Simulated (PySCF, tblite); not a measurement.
# C₆H₁₀BrNSi: geometry, infrared bands and NMR shifts

Aim: predict the infrared bands and NMR shifts of C₆H₁₀BrNSi (`CC#C[C@H](/N=C\C)[SiH2]Br`).

The runs use tblite 0.8.0 and PySCF 2.14.0, with density-fitted response routines of our own; the level of theory stands in each step. All values are computed, except where a source is named. Atoms are numbered from 0 throughout.

**1. Starting geometry**

19 atoms, charge 0, multiplicity 1; geometry from: force field or distance geometry start.

Bonds of the start (Å): C0–C1 1.48, C1–C2 1.19, C2–C3 1.49, C3–N4 1.46, N4–C5 1.29, C5–C6 1.50, C3–Si7 1.90, Si7–Br8 2.22, C0–H9 1.09, C0–H10 1.09, C0–H11 1.09, C3–H12 1.12, C5–H13 1.10, C6–H14 1.09, C6–H15 1.10, C6–H16 1.09, Si7–H17 1.49, Si7–H18 1.49.

**2. Relaxing the molecule with GFN2-xTB**

What the job is given:

```
{"job": {"kind": "relax", "xc": "GFN2-xTB", "basis": "xTB"}, "charge": 0, "multiplicity": 1}
C      2.933200    -1.546700    -0.583100
C      1.799900    -0.696500    -0.172300
C      0.892400    -0.010600     0.178200
C     -0.260300     0.836300     0.582400
N     -1.244900     0.770200    -0.487900
C     -2.077100    -0.210200    -0.595900
C     -2.201800    -1.406800     0.292800
Si     0.240000     2.640500     0.890400
Br    -1.515100     3.746800     1.691600
H      2.565800    -2.401800    -1.158600
H      3.622200    -0.980300    -1.205800
H      3.467700    -1.927700     0.287300
H     -0.683900     0.467900     1.545900
H     -2.790300    -0.166700    -1.429900
H     -1.414100    -1.487200     1.041000
H     -3.172600    -1.359800     0.816000
H     -2.191600    -2.301800    -0.328700
H      0.710000     3.316800    -0.347800
H      1.310600     2.727000     1.918400
```

Launch:

```console
OMP_NUM_THREADS=1 python probes_run.py task.json out
```

This one command runs all jobs of the session in turn.

Standard output:

```text
step      E/eV     max force
  0    -724.83818    2.091
  1    -724.81104    4.689
  2    -724.93641    0.957
  3    -724.94413    1.281
  4    -724.96206    0.375
  5    -724.97484    0.374
  6    -724.98511    0.485
  7    -724.99159    0.255
  8    -724.99509    0.140
  9    -724.99842    0.176
 10    -725.00069    0.184
 11    -725.00208    0.083
 12    -725.00297    0.070
 13    -725.00390    0.130
 14    -725.00518    0.177
 15    -725.00699    0.166
 16    -725.00917    0.118
 17    -725.01122    0.095
 18    -725.01287    0.107
 19    -725.01427    0.111
 20    -725.01568    0.119
 21    -725.01724    0.131
 22    -725.01894    0.133
 23    -725.02073    0.122
 24    -725.02274    0.137
 25    -725.02521    0.141
 26    -725.02786    0.134
 27    -725.02993    0.122
 28    -725.03098    0.076
 29    -725.03148    0.043
 30    -725.03192    0.063
 31    -725.03230    0.059
 32    -725.03259    0.056
 33    -725.03282    0.041
 34    -725.03304    0.040
 35    -725.03327    0.054
 36    -725.03345    0.045
 37    -725.03358    0.024
 38    -725.03367    0.021
 39    -725.03373    0.019
 40    -725.03378    0.017
 41    -725.03383    0.016
 42    -725.03390    0.025
 43    -725.03398    0.031
 44    -725.03408    0.025
 45    -725.03416    0.023
 46    -725.03422    0.017
 47    -725.03428    0.017
 48    -725.03434    0.021
 49    -725.03439    0.018
 50    -725.03445    0.016
 51    -725.03451    0.016
 52    -725.03457    0.021
 53    -725.03465    0.026
 54    -725.03474    0.027
 55    -725.03483    0.024
 56    -725.03493    0.025
 57    -725.03504    0.025
 58    -725.03517    0.032
 59    -725.03531    0.039
 60    -725.03546    0.031
 61    -725.03560    0.029
 62    -725.03574    0.033
 63    -725.03590    0.034
 64    -725.03609    0.044
 65    -725.03631    0.038
 66    -725.03650    0.033
 67    -725.03661    0.024
 68    -725.03668    0.020
 69    -725.03674    0.019
 70    -725.03681    0.020
 71    -725.03688    0.021
 72    -725.03697    0.022
 73    -725.03706    0.025
 74    -725.03717    0.031
 75    -725.03727    0.037
 76    -725.03737    0.034
 77    -725.03746    0.026
 78    -725.03756    0.021
 79    -725.03762    0.020
 80    -725.03769    0.021
 81    -725.03777    0.026
 82    -725.03787    0.029
 83    -725.03797    0.027
 84    -725.03804    0.024
 85    -725.03811    0.025
 86    -725.03819    0.024
 87    -725.03830    0.026
 88    -725.03845    0.026
 89    -725.03858    0.027
 90    -725.03872    0.031
 91    -725.03891    0.035
 92    -725.03918    0.043
 93    -725.03949    0.044
 94    -725.03961    0.075
 95    -725.03983    0.046
 96    -725.03999    0.037
 97    -725.04029    0.045
 98    -725.04054    0.049
 99    -725.04082    0.042
100    -725.04100    0.029
101    -725.04110    0.027
102    -725.04117    0.026
103    -725.04126    0.045
104    -725.04140    0.036
105    -725.04163    0.090
106    -725.04168    0.149
107    -725.04188    0.033
108    -725.04201    0.035
109    -725.04219    0.060
110    -725.04229    0.042
111    -725.04241    0.024
112    -725.04250    0.029
113    -725.04259    0.044
114    -725.04269    0.026
115    -725.04285    0.028
116    -725.04304    0.043
117    -725.04313    0.027
118    -725.04320    0.019
119    -725.04327    0.028
120    -725.04338    0.038
121    -725.04356    0.041
122    -725.04385    0.041
123    -725.04423    0.039
124    -725.04494    0.082
125    -725.04531    0.057
126    -725.04576    0.084
127    -725.04550    0.158
128    -725.04651    0.065
129    -725.04688    0.047
130    -725.04742    0.064
131    -725.04787    0.068
132    -725.04842    0.069
133    -725.04922    0.071
134    -725.04941    0.164
135    -725.05056    0.065
136    -725.05088    0.039
137    -725.05110    0.035
138    -725.05120    0.032
139    -725.05137    0.025
140    -725.05148    0.028
141    -725.05158    0.022
142    -725.05166    0.022
143    -725.05176    0.027
144    -725.05190    0.032
145    -725.05210    0.036
146    -725.05231    0.031
147    -725.05251    0.024
148    -725.05272    0.035
149    -725.05292    0.036
150    -725.05308    0.048
151    -725.05323    0.027
152    -725.05342    0.027
153    -725.05360    0.032
154    -725.05392    0.040
155    -725.05434    0.048
156    -725.05496    0.055
157    -725.05574    0.070
158    -725.05671    0.080
159    -725.05790    0.087
160    -725.05916    0.091
161    -725.05838    0.276
162    -725.06147    0.106
163    -725.06265    0.079
164    -725.06521    0.106
165    -725.06742    0.269
166    -725.06937    0.173
167    -725.07124    0.132
168    -725.07261    0.158
169    -725.07374    0.133
170    -725.07511    0.100
171    -725.07672    0.098
172    -725.07770    0.075
173    -725.07911    0.076
174    -725.08067    0.084
175    -725.08166    0.121
176    -725.08243    0.064
177    -725.08308    0.121
178    -725.08363    0.127
179    -725.08413    0.117
180    -725.08501    0.068
181    -725.08567    0.057
182    -725.08631    0.058
183    -725.08680    0.053
184    -725.08736    0.090
185    -725.08795    0.076
186    -725.08876    0.056
187    -725.08945    0.085
188    -725.08981    0.099
189    -725.09014    0.110
190    -725.09059    0.123
191    -725.09141    0.070
192    -725.09223    0.083
193    -725.09294    0.084
194    -725.09351    0.102
195    -725.09397    0.055
196    -725.09446    0.052
197    -725.09500    0.070
198    -725.09557    0.094
199    -725.09623    0.063
200    -725.09687    0.071
201    -725.09735    0.061
202    -725.09771    0.059
203    -725.09806    0.053
204    -725.09847    0.040
205    -725.09878    0.042
206    -725.09899    0.052
207    -725.09914    0.047
208    -725.09935    0.033
209    -725.09954    0.030
210    -725.09969    0.031
211    -725.09978    0.035
212    -725.09985    0.026
213    -725.09989    0.014
214    -725.09993    0.012
215    -725.09996    0.016
216    -725.09999    0.019
217    -725.10002    0.017
218    -725.10006    0.015
219    -725.10011    0.016
220    -725.10016    0.016
221    -725.10024    0.017
222    -725.10032    0.021
223    -725.10042    0.021
224    -725.10053    0.029
225    -725.10064    0.033
226    -725.10075    0.023
227    -725.10084    0.021
228    -725.10093    0.032
229    -725.10100    0.032
230    -725.10107    0.036
231    -725.10115    0.021
232    -725.10127    0.023
233    -725.10137    0.027
234    -725.10150    0.031
235    -725.10163    0.035
236    -725.10159    0.065
237    -725.10177    0.019
238    -725.10180    0.015
239    -725.10184    0.012
240    -725.10185    0.012
241    -725.10186    0.009
```

Along the way: (not every step is listed) (the energy doesn't fall at every step)

| step | energy from step 0 (eV) | largest force (eV/Å) |
| --- | --- | --- |
| 0 | 0.0000 | 2.0910 |
| 1 | 0.0271 | 4.6892 |
| 2 | -0.0982 | 0.9567 |
| 3 | -0.1060 | 1.2809 |
| 4 | -0.1239 | 0.3754 |
| 5 | -0.1367 | 0.3737 |
| 6 | -0.1469 | 0.4846 |
| 7 | -0.1534 | 0.2550 |
| 8 | -0.1569 | 0.1397 |
| 30 | -0.1937 | 0.0627 |
| 52 | -0.1964 | 0.0213 |
| 74 | -0.1990 | 0.0314 |
| 96 | -0.2018 | 0.0367 |
| 118 | -0.2050 | 0.0194 |
| 140 | -0.2133 | 0.0279 |
| 162 | -0.2233 | 0.1055 |
| 184 | -0.2492 | 0.0901 |
| 206 | -0.2608 | 0.0518 |
| 228 | -0.2627 | 0.0323 |
| 236 | -0.2634 | 0.0650 |
| 237 | -0.2636 | 0.0192 |
| 238 | -0.2636 | 0.0150 |
| 239 | -0.2637 | 0.0118 |
| 240 | -0.2637 | 0.0124 |
| 241 | -0.2637 | 0.0095 |

Distances of close pairs at the start and the end, largest changes first:

| bond | before (Å) | after (Å) | change (Å) |
| --- | --- | --- | --- |
| C2–C3 | 1.486 | 1.448 | -0.038 |
| Si7–H17 | 1.487 | 1.450 | -0.037 |
| N4–C5 | 1.291 | 1.258 | -0.033 |
| Si7–H18 | 1.487 | 1.457 | -0.030 |
| C0–C1 | 1.475 | 1.446 | -0.029 |
| C3–N4 | 1.456 | 1.435 | -0.021 |
| C3–Si7 | 1.897 | 1.916 | +0.019 |
| C6–H15 | 1.104 | 1.091 | -0.013 |

The final coordinates are the input of the step that follows.

**3. Infrared spectrum with GFN2-xTB**

What the job is given:

```
{"job": {"kind": "ir", "xc": "GFN2-xTB", "basis": "xTB"}, "charge": 0, "multiplicity": 1}
C      3.597535    -1.254054    -0.597565
C      2.301402    -0.725466    -0.233087
C      1.227808    -0.297359     0.085681
C     -0.074333     0.224362     0.445159
N     -0.953125     0.179974    -0.688281
C     -2.147020    -0.211520    -0.631903
C     -2.928563    -0.746744     0.528461
Si     0.115220     2.097632     0.800757
Br    -1.817852     2.786050     1.650378
H      3.477419    -2.109394    -1.262180
H      4.184090    -0.489991    -1.107851
H      4.134681    -1.573702     0.295371
H     -0.440980    -0.316321     1.333693
H     -2.692116    -0.131518    -1.568551
H     -2.298434    -1.305723     1.219254
H     -3.380376     0.083600     1.073669
H     -3.724475    -1.394909     0.171432
H      0.308077     2.848694    -0.424384
H      1.101240     2.345641     1.843829
```

Standard output:

```text
mode    cm-1     km/mol
  1     -28.9      0.03
  2      34.3      5.81
  3      46.0      1.53
  4      59.8      3.49
  5      85.9      2.55
  6     107.2      0.70
  7     118.6      6.67
  8     160.6     11.12
  9     229.7      1.52
 10     255.2      4.67
 11     276.2      2.06
 12     332.6      2.79
 13     383.9      6.28
 14     438.3     17.37
 15     483.2     48.56
 16     492.1     55.28
 17     567.1     10.68
 18     589.9      6.16
 19     711.1    440.76
 20     727.0     42.31
 21     749.8    233.71
 22     797.6     23.66
 23     864.3      6.90
 24     961.3      2.09
 25    1006.1     14.75
 26    1022.7     10.68
 27    1025.8      4.14
 28    1034.5     30.20
 29    1091.9     19.57
 30    1136.5     20.35
 31    1203.9     50.44
 32    1266.9      9.30
 33    1334.2      7.81
 34    1384.9     34.80
 35    1391.5      2.57
 36    1456.4      4.63
 37    1458.3      5.43
 38    1464.9     11.87
 39    1480.6      5.11
 40    1732.7     82.29
 41    2324.2    273.19
 42    2386.4    194.80
 43    2406.5      6.12
 44    2800.8     67.84
 45    2995.0     12.39
 46    2996.7     18.74
 47    2998.5     25.76
 48    3001.2     24.07
 49    3009.1     34.22
 50    3017.2     31.52
 51    3045.2     25.77
```

Which atoms move in the most intense modes:

| cm⁻¹ | km/mol | atoms |
| --- | --- | --- |
| 492 | 55.3 | N4 33 %, Si7 16 %, H18 14 %, H17 13 % |
| 711 | 440.8 | H18 48 %, H17 39 % |
| 750 | 233.7 | H18 46 %, H17 44 % |
| 1204 | 50.4 | H12 37 %, C2 19 %, C1 17 % |
| 1733 | 82.3 | C5 55 %, N4 43 % |
| 2324 | 273.2 | H18 96 % |
| 2386 | 194.8 | H17 96 % |
| 2801 | 67.8 | H12 93 % |

**4. NMR shieldings: PBE0/pcSseg-1**

The job, as its differences from that of step 3:

```diff
@@ -1,2 +1,2 @@
-{"job": {"kind": "ir", "xc": "GFN2-xTB", "basis": "xTB"}, "charge": 0, "multiplicity": 1}
+{"job": {"kind": "nmr", "xc": "PBE0", "basis": "pcSseg-1"}, "charge": 0, "multiplicity": 1}
 C      3.597535    -1.254054    -0.597565
```

Method: GIAO PBE0/pcSseg-1 NMR shielding, non-relativistic, gas phase.

Standard output:

```text
coarse grid: 74664 points
cycle   1  E = -3151.8625876170  dE = -9.165e-02  |g| = 8.062e-01  |ddm| = 4.508e+00
cycle   2  E = -3151.8617964496  dE =  7.912e-04  |g| = 5.733e-01  |ddm| = 1.344e+00
cycle   3  E = -3151.9131447824  dE = -5.135e-02  |g| = 2.439e-01  |ddm| = 9.219e-01
cycle   4  E = -3151.9245119812  dE = -1.137e-02  |g| = 8.192e-02  |ddm| = 2.718e-01
cycle   5  E = -3151.9259185041  dE = -1.407e-03  |g| = 1.915e-02  |ddm| = 8.781e-02
cycle   6  E = -3151.9259827373  dE = -6.423e-05  |g| = 1.009e-02  |ddm| = 2.427e-02
cycle   7  E = -3151.9260071410  dE = -2.440e-05  |g| = 1.585e-03  |ddm| = 9.373e-03
cycle   8  E = -3151.9260076270  dE = -4.860e-07  |g| = 5.154e-04  |ddm| = 2.265e-03
final grid: 156960 points
cycle   9  E = -3151.9260447892  dE = -3.912e-08  |g| = 6.581e-04  |ddm| = 4.181e-03
cycle  10  E = -3151.9260446931  dE =  9.607e-08  |g| = 9.334e-04  |ddm| = 1.694e-03
cycle  11  E = -3151.9260448757  dE = -1.825e-07  |g| = 2.083e-04  |ddm| = 9.286e-04
cycle  12  E = -3151.9260448863  dE = -1.062e-08  |g| = 1.516e-05  |ddm| = 1.978e-04
cycle  13  E = -3151.9260448863  dE = -5.230e-11  |g| = 6.199e-06  |ddm| = 2.149e-05
converged SCF energy = -3151.9260448863

GIAO shielding tensors (ppm)
atom      isotropic    diamagn.    paramagn.     s11        s22        s33       span
  0 C      182.029     253.946     -71.917    174.487    174.725    196.875     22.388
  1 C       99.279     269.039    -169.760     18.062     23.004    256.771    238.708
  2 C      105.980     259.064    -153.084     17.614     22.295    278.030    260.416
  3 C      138.726     255.195    -116.469    115.909    147.346    152.923     37.013
  4 N     -105.686     332.605    -438.291   -436.468   -120.559    239.968    676.437
  5 C       21.545     252.643    -231.098    -83.077     21.203    126.508    209.585
  6 C      168.937     252.874     -83.936    144.497    178.349    183.965     39.469
  7 Si     366.963     877.759    -510.796    333.896    370.204    396.790     62.894
  8 Br    2753.334    3125.679    -372.345   2521.509   2843.099   2895.394    373.885
  9 H       29.634      29.491       0.142     24.256     27.940     36.706     12.450
 10 H       29.658      28.517       1.140     24.277     28.156     36.540     12.262
 11 H       29.697      27.989       1.707     24.484     27.969     36.638     12.154
 12 H       26.926      33.693      -6.767     23.454     27.851     29.474      6.020
 13 H       23.801      31.448      -7.647     20.465     24.845     26.093      5.627
 14 H       29.426      32.348      -2.922     25.236     30.207     32.836      7.600
 15 H       29.778      29.636       0.142     23.680     30.604     35.050     11.370
 16 H       29.984      28.375       1.610     26.551     27.373     36.030      9.479
 17 H       26.645      28.523      -1.878     22.107     25.497     32.332     10.225
 18 H       26.421      28.180      -1.758     21.533     25.771     31.960     10.427
```

Run time: 61 s. Hardware: 1 thread of Arm Neoverse V1, shared host; peak memory 0.99 GiB.

Shifts follow as δ = σ(reference) − σ, with reference shieldings (ppm) from runs at the same level and on the same kind of geometry: 1H TMS 31.72, 13C TMS 186.9, 29Si TMS 349.2, 15N NH3 267.7, 79Br HBr 2622. The references are single molecules in the gas phase, so shifts against H2O, NH3, PH3, H3PO4 or CFCl3 are not on the usual liquid scales and can be off by tens of ppm. Atoms listed in one row are averaged.

| atoms | environment | σ (ppm) | δ (ppm) | δ scaled to CDCl3 |
| --- | --- | --- | --- | --- |
| C5 | C=N carbon | 21.5 | 165.4 | 159.5 |
| C1 | alkyne carbon | 99.3 | 87.6 | 83.6 |
| C2 | alkyne carbon | 106.0 | 80.9 | 77.1 |
| C3 | propargylic sp3 CH bonded to N and Si | 138.7 | 48.2 | 45.1 |
| C6 | methyl carbon | 168.9 | 18.0 | 15.6 |
| C0 | propargylic methyl carbon | 182.0 | 4.9 | 2.9 |
| H13 | hydrogen on a C=N carbon | 23.80 | 7.92 | 7.57 |
| H18 | hydrogen on a silicon bonded to C, Br | 26.42 | 5.30 | – |
| H17 | hydrogen on a silicon bonded to C, Br | 26.65 | 5.07 | – |
| H12 | hydrogen on a propargylic sp3 CH bonded to N and Si | 26.93 | 4.79 | 4.62 |
| H9, H10, H11 | hydrogen on a propargylic methyl carbon | 29.66 | 2.05 | 2.04 |
| H14, H15, H16 | hydrogen on a methyl carbon | 29.73 | 1.99 | 1.98 |
| N4 | imine nitrogen | -105.7 | 373.4 | – |
| Si7 | silicon bonded to C, Br, 2 H | 367.0 | -17.8 | – |
| Br8 | bromine bonded to Si | 2753 | -131 | – |

The scaled column applies a straight-line fit of computed shieldings to shifts measured in CDCl3, with any fitted terms for Cl, Br or S neighbours (root-mean-square error 0.16 ppm for H, 1.9 ppm for C).

Charges from the same density, by scheme (e):

| atoms | Mulliken | IAO | Hirshfeld | ESP fit |
| --- | --- | --- | --- | --- |
| C0 | -0.19 | -0.44 | -0.10 | -0.59 |
| C1 | -0.29 | -0.04 | -0.05 | 0.20 |
| C2 | 0.13 | -0.08 | -0.08 | -0.31 |
| C3 | -0.41 | -0.28 | -0.06 | 0.30 |
| N4 | -0.38 | -0.28 | -0.15 | -0.65 |
| C5 | 0.02 | 0.03 | 0.05 | 0.55 |
| C6 | -0.29 | -0.47 | -0.12 | -0.65 |
| Si7 | 0.78 | 0.76 | 0.33 | 0.02 |
| Br8 | -0.39 | -0.28 | -0.11 | -0.14 |

Mayer bond orders: C0–C1 1.23, C1–C2 2.52, C2–C3 1.06, C3–N4 1.00, N4–C5 1.96, C5–C6 1.03, C3–Si7 0.83, Si7–Br8 0.90.

**5. Summary of results**

| quantity | value |
| --- | --- |
| strongest single infrared mode (GFN2-xTB) | 711 cm⁻¹, 441 km/mol |
| zero-point energy (GFN2-xTB) | 87.1 kcal/mol |
| 13C shifts against TMS (PBE0/pcSseg-1) | 165.4, 87.6, 80.9, 48.2, 18.0, 4.9 ppm |
| 1H shifts against TMS (PBE0/pcSseg-1, means over atoms taken as alike) | 7.92, 5.30, 5.07, 4.79, 2.05, 1.99 ppm |
| 15N shifts against NH3 (PBE0/pcSseg-1) | 373.4 ppm |
| 29Si shifts against TMS (PBE0/pcSseg-1) | -17.8 ppm |
| 79Br shifts against HBr (PBE0/pcSseg-1) | -131 ppm |

What this shows: Relaxing lowered the energy by 0.264 eV in 241 steps; the close pair that moved most is C2–C3, from 1.486 to 1.448 Å. The lowest mode is imaginary (29i cm⁻¹), so the xTB geometry is not a minimum. The strongest single mode, at 711 cm⁻¹, moves mainly H18 and H17. GFN2-xTB is a fitted tight-binding method: band positions and strengths are rough. Its intensities can rank the bands wrongly. At PBE0/pcSseg-1: Shielding is most anisotropic at N4 (span 676 ppm, paramagnetic term -438 ppm). Spin-orbit coupling is left out, which matters for shieldings and couplings at and beside the heavy atoms.
